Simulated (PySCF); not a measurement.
# C₃H₄Cl₂F₂SeSi, a complex of two parts: NMR shifts, part 2 of 2

PySCF 2.14.0. Atoms count from 0, parts from 1.

## Step 5: Nuclear shieldings: 1050 fs

What the job is given:

```
{"job": {"kind": "nmr", "xc": "PBE0", "basis": "pcSseg-1", "pop": false}, "charge": 0, "multiplicity": 1, "parts": [{"atoms": "0-8", "charge": 0, "multiplicity": 1}, {"atoms": "9-12", "charge": 0, "multiplicity": 1}]}
F     -0.909439    -0.239173     2.348429
C     -0.317875     0.196425     1.140532
C     -0.868901     1.268568     0.636903
Cl    -0.204462     1.934006    -0.771868
Si    -2.337860     2.366735     1.551689
F     -3.430947     2.735146     0.424686
H      0.363469    -0.624998     0.739054
H     -2.866230     1.586789     2.706079
H     -1.851619     3.638706     2.125406
Cl     1.490902    -0.475583    -2.291940
C      0.574989    -1.779824    -2.709960
Se    -0.916349    -2.020206    -1.860351
H      0.936433    -2.573241    -3.296870
```

With the program's defaults for keys left out, this is: GIAO PBE0/pcSseg-1 NMR shielding, non-relativistic, gas phase.

What it wrote:

```text
coarse grid: 62408 points
cycle   1  E = -3926.3276358252  dE =  1.529e-03  |g| = 9.518e-01  |ddm| = 3.641e+00
cycle   2  E = -3926.1517233923  dE =  1.759e-01  |g| = 1.253e+00  |ddm| = 1.491e+00
cycle   3  E = -3926.4133707188  dE = -2.616e-01  |g| = 3.302e-01  |ddm| = 1.165e+00
cycle   4  E = -3926.4312438832  dE = -1.787e-02  |g| = 1.444e-01  |ddm| = 3.917e-01
cycle   5  E = -3926.4360884389  dE = -4.845e-03  |g| = 3.719e-02  |ddm| = 1.737e-01
cycle   6  E = -3926.4364293991  dE = -3.410e-04  |g| = 6.291e-03  |ddm| = 3.583e-02
cycle   7  E = -3926.4364358193  dE = -6.420e-06  |g| = 3.314e-03  |ddm| = 7.814e-03
cycle   8  E = -3926.4364383174  dE = -2.498e-06  |g| = 7.350e-04  |ddm| = 3.315e-03
final grid: 126816 points
cycle   9  E = -3926.4364024972  dE =  2.146e-07  |g| = 1.255e-03  |ddm| = 2.251e-03
cycle  10  E = -3926.4364013980  dE =  1.099e-06  |g| = 2.412e-03  |ddm| = 3.527e-03
cycle  11  E = -3926.4364028779  dE = -1.480e-06  |g| = 2.567e-04  |ddm| = 2.377e-03
cycle  12  E = -3926.4364028952  dE = -1.727e-08  |g| = 4.550e-05  |ddm| = 2.512e-04
cycle  13  E = -3926.4364028957  dE = -5.075e-10  |g| = 1.139e-05  |ddm| = 5.321e-05
converged SCF energy = -3926.4364028957

GIAO shielding tensors (ppm)
atom      isotropic    diamagn.    paramagn.     s11        s22        s33       span
  0 F      259.517     472.570    -213.052    155.511    276.190    346.851    191.340
  1 C       15.564     250.858    -235.294    -77.446     59.638     64.499    141.945
  2 C       57.678     258.694    -201.016    -34.611     78.388    129.256    163.867
  3 Cl     807.054    1148.662    -341.608    645.759    833.043    942.360    296.602
  4 Si     362.593     874.168    -511.574    317.318    347.684    422.779    105.461
  5 F      394.585     465.150     -70.565    351.948    400.370    431.436     79.488
  6 H       23.002      27.734      -4.732     20.179     22.953     25.874      5.696
  7 H       25.387      26.348      -0.961     21.772     24.910     29.478      7.705
  8 H       25.952      26.090      -0.138     23.119     24.113     30.624      7.506
  9 Cl     311.890    1149.184    -837.294   -230.455    565.528    600.599    831.054
 10 C      -66.769     261.993    -328.762   -307.238    -16.785    123.717    430.955
 11 Se   -1046.795    3001.875   -4048.669  -4168.038   -683.869   1711.523   5879.561
 12 H       20.616      28.745      -8.129     12.822     17.310     31.715     18.893
```

Wall time 33 s (1 thread of Arm Neoverse V2, shared host); peak memory 1.1 GiB.

In short: δ C10 253.7, C1 171.4, C2 129.2, F0 -88.6, H12 11.10, H6 8.71 ppm.

## Step 6: Nuclear shieldings: 1275 fs

What the job is given:

```
{"job": {"kind": "nmr", "xc": "PBE0", "basis": "pcSseg-1", "pop": false}, "charge": 0, "multiplicity": 1, "parts": [{"atoms": "0-8", "charge": 0, "multiplicity": 1}, {"atoms": "9-12", "charge": 0, "multiplicity": 1}]}
F     -1.558814     0.460893     2.395952
C     -0.724891     0.609346     1.322801
C     -1.062116     1.623119     0.489010
Cl    -0.420121     1.894283    -1.020465
Si    -2.647985     2.707588     0.944140
F     -3.113562     3.318337    -0.424401
H      0.129316    -0.030051     1.306939
H     -3.867625     2.082168     1.495251
H     -2.006075     3.617488     1.808515
Cl     1.031063    -0.647566    -2.991924
C     -0.624663    -0.991038    -2.614945
Se    -1.231423    -1.758736    -1.118870
H     -1.352795    -0.858771    -3.428223
```

Level: GIAO PBE0/pcSseg-1 NMR shielding, non-relativistic, gas phase.

What it wrote:

```text
coarse grid: 62408 points
cycle   1  E = -3926.3430512519  dE = -2.836e-02  |g| = 9.430e-01  |ddm| = 3.652e+00
cycle   2  E = -3926.1482849733  dE =  1.948e-01  |g| = 1.243e+00  |ddm| = 1.441e+00
cycle   3  E = -3926.4089817630  dE = -2.607e-01  |g| = 4.025e-01  |ddm| = 1.214e+00
cycle   4  E = -3926.4405246320  dE = -3.154e-02  |g| = 1.804e-01  |ddm| = 5.167e-01
cycle   5  E = -3926.4487842770  dE = -8.260e-03  |g| = 3.379e-02  |ddm| = 2.060e-01
cycle   6  E = -3926.4490243743  dE = -2.401e-04  |g| = 5.944e-03  |ddm| = 3.241e-02
cycle   7  E = -3926.4490305442  dE = -6.170e-06  |g| = 2.538e-03  |ddm| = 6.743e-03
final grid: 126816 points
cycle   8  E = -3926.4490268754  dE =  2.798e-06  |g| = 4.267e-03  |ddm| = 6.969e-03
cycle   9  E = -3926.4490137061  dE =  1.317e-05  |g| = 8.318e-03  |ddm| = 1.201e-02
cycle  10  E = -3926.4490306959  dE = -1.699e-05  |g| = 1.501e-03  |ddm| = 8.634e-03
cycle  11  E = -3926.4490312821  dE = -5.862e-07  |g| = 1.211e-04  |ddm| = 1.379e-03
cycle  12  E = -3926.4490312860  dE = -3.892e-09  |g| = 3.624e-05  |ddm| = 1.440e-04
cycle  13  E = -3926.4490312863  dE = -2.910e-10  |g| = 8.053e-06  |ddm| = 3.006e-05
converged SCF energy = -3926.4490312863

GIAO shielding tensors (ppm)
atom      isotropic    diamagn.    paramagn.     s11        s22        s33       span
  0 F      289.123     471.264    -182.141    200.982    312.262    354.126    153.145
  1 C       17.872     253.139    -235.266    -86.946     67.980     72.584    159.529
  2 C       48.702     258.372    -209.670    -53.701     68.565    131.241    184.942
  3 Cl     771.322    1150.488    -379.166    620.495    779.291    914.178    293.683
  4 Si     369.436     876.120    -506.684    318.788    350.342    439.177    120.389
  5 F      395.617     464.888     -69.271    363.667    393.455    429.730     66.063
  6 H       24.262      31.167      -6.905     21.163     23.956     27.667      6.503
  7 H       26.082      27.161      -1.079     22.365     25.066     30.815      8.450
  8 H       26.750      27.395      -0.645     23.081     25.235     31.935      8.854
  9 Cl     284.161    1146.987    -862.827   -311.726    537.161    627.048    938.774
 10 C      -76.704     253.920    -330.624   -324.345     -3.800     98.033    422.378
 11 Se    -864.724    3001.120   -3865.844  -3609.944   -581.413   1597.185   5207.128
 12 H       20.211      27.231      -7.020     12.955     17.268     30.410     17.455
```

Wall time 33 s (1 thread of Arm Neoverse V2, shared host); peak memory 1 GiB.

In short: δ C10 263.6, C1 169.1, C2 138.2, F0 -118.2, H12 11.51, H6 7.45 ppm.

## Step 7: NMR shieldings: 1500 fs

What the job is given:

```
{"job": {"kind": "nmr", "xc": "PBE0", "basis": "pcSseg-1", "pop": false}, "charge": 0, "multiplicity": 1, "parts": [{"atoms": "0-8", "charge": 0, "multiplicity": 1}, {"atoms": "9-12", "charge": 0, "multiplicity": 1}]}
F     -1.530472     1.093709     2.338254
C     -0.776823     1.185232     1.153101
C     -1.156065     2.169139     0.304631
Cl    -0.469557     2.270034    -1.247078
Si    -3.012584     2.878517     0.690297
F     -3.566851     3.184461    -0.728526
H     -0.146696     0.323821     1.127434
H     -3.666830     1.685663     1.254009
H     -3.162250     4.157430     1.477454
Cl     0.896205    -1.044377    -2.758538
C     -0.682166    -1.000704    -2.216011
Se    -1.224863    -1.695589    -0.667915
H     -1.519025    -0.475776    -2.724940
```

Method: GIAO PBE0/pcSseg-1 NMR shielding, non-relativistic, gas phase.

What it wrote:

```text
coarse grid: 62408 points
cycle   1  E = -3926.3314587025  dE = -7.150e-02  |g| = 9.518e-01  |ddm| = 3.618e+00
cycle   2  E = -3926.1250999859  dE =  2.064e-01  |g| = 1.280e+00  |ddm| = 1.503e+00
cycle   3  E = -3926.4058189478  dE = -2.807e-01  |g| = 3.867e-01  |ddm| = 1.251e+00
cycle   4  E = -3926.4336279774  dE = -2.781e-02  |g| = 1.724e-01  |ddm| = 4.928e-01
cycle   5  E = -3926.4409861065  dE = -7.358e-03  |g| = 3.600e-02  |ddm| = 1.990e-01
cycle   6  E = -3926.4412744471  dE = -2.883e-04  |g| = 7.591e-03  |ddm| = 3.405e-02
cycle   7  E = -3926.4412833775  dE = -8.930e-06  |g| = 3.435e-03  |ddm| = 7.151e-03
cycle   8  E = -3926.4412854184  dE = -2.041e-06  |g| = 6.902e-04  |ddm| = 2.935e-03
final grid: 126816 points
cycle   9  E = -3926.4412361604  dE =  2.109e-07  |g| = 1.196e-03  |ddm| = 1.979e-03
cycle  10  E = -3926.4412350124  dE =  1.148e-06  |g| = 2.424e-03  |ddm| = 3.253e-03
cycle  11  E = -3926.4412364956  dE = -1.483e-06  |g| = 2.434e-04  |ddm| = 2.269e-03
cycle  12  E = -3926.4412365114  dE = -1.580e-08  |g| = 5.707e-05  |ddm| = 2.662e-04
cycle  13  E = -3926.4412365122  dE = -8.149e-10  |g| = 1.021e-05  |ddm| = 5.964e-05
converged SCF energy = -3926.4412365122

GIAO shielding tensors (ppm)
atom      isotropic    diamagn.    paramagn.     s11        s22        s33       span
  0 F      253.934     472.037    -218.103    151.952    267.799    342.050    190.098
  1 C       12.921     256.671    -243.750    -85.505     55.266     69.002    154.507
  2 C       46.688     261.889    -215.201    -54.359     68.464    125.960    180.319
  3 Cl     785.537    1150.058    -364.521    640.707    809.183    906.722    266.015
  4 Si     367.266     875.726    -508.461    323.762    365.010    413.025     89.263
  5 F      382.252     464.394     -82.142    352.733    378.229    415.793     63.060
  6 H       24.325      32.434      -8.109     20.814     24.498     27.665      6.851
  7 H       25.963      27.892      -1.929     22.484     25.925     29.482      6.998
  8 H       25.608      25.439       0.170     22.168     23.778     30.878      8.709
  9 Cl     328.222    1146.766    -818.545   -203.666    578.001    610.331    813.997
 10 C      -85.677     258.009    -343.687   -345.164    -27.857    115.989    461.153
 11 Se   -1009.257    3001.494   -4010.751  -3959.470   -653.784   1585.484   5544.954
 12 H       19.128      28.495      -9.368      8.478     17.406     31.500     23.023
```

Wall time 33 s (1 thread of Arm Neoverse V2, shared host); peak memory 0.99 GiB.

In short: δ C10 272.6, C1 174.0, C2 140.2, F0 -83.0, H12 12.59, H6 7.39 ppm.

## Step 8: Comparing the runs: NMR shifts

Shifts (ppm) of some atoms, chosen among heavy atoms and hydrogens apart, with basis size and wall time:

| frame | C10 | H12 | H6 | F0 | Cl9 | Cl3 | Se11 | functions | time |
| --- | --- | --- | --- | --- | --- | --- | --- | --- | --- |
| 375 fs | 246.8 | 10.17 | 7.54 | -93.6 | 591 | 131 | 2287 | 218 | 43 s |
| 600 fs | 254.2 | 10.84 | 7.57 | -113.5 | 758 | 194 | 2587 | 218 | 33 s |
| 825 fs | 284.5 | 12.46 | 7.38 | -95.2 | 758 | 198 | 3109 | 218 | 32 s |
| 1050 fs | 253.7 | 11.10 | 8.71 | -88.6 | 638 | 143 | 2805 | 218 | 33 s |
| 1275 fs | 263.6 | 11.51 | 7.45 | -118.2 | 666 | 178 | 2623 | 218 | 33 s |
| 1500 fs | 272.6 | 12.59 | 7.39 | -83.0 | 622 | 164 | 2768 | 218 | 33 s |

## Step 9: What came out

The summary covers parts 1 to 2.

| quantity | value |
| --- | --- |
| ¹³C shifts against TMS (PBE0/pcSseg-1, 375 fs) | 246.8, 167.2, 128.1 ppm |
| ¹H shifts against TMS (PBE0/pcSseg-1, 375 fs) | 10.17, 7.54, 5.94, 5.45 ppm |
| ¹⁹F shifts against CFCl3 (PBE0/pcSseg-1, 375 fs) | -93.6, -220.3 ppm |
| ³⁵Cl shifts against HCl (PBE0/pcSseg-1, 375 fs) | 591, 131 ppm |
| ²⁹Si shifts against TMS (PBE0/pcSseg-1, 375 fs) | -8.7 ppm |
| ⁷⁷Se shifts against Me2Se (PBE0/pcSseg-1, 375 fs) | 2287 ppm |
| range of the shift of Se11 | 2287 to 3109 ppm |

In words: Shifts at one fixed geometry are not the observed spectrum, which averages over the motion. In the first frame run (375 fs): The largest span, 5169 ppm, is at Se11, where the paramagnetic term is -3530 ppm. Across the 6 runs the shift of Se11 moves most, between 2287 (375 fs) and 3109 ppm (825 fs). Spin-orbit coupling is left out, which matters for shieldings and couplings at and beside the heavy atoms.
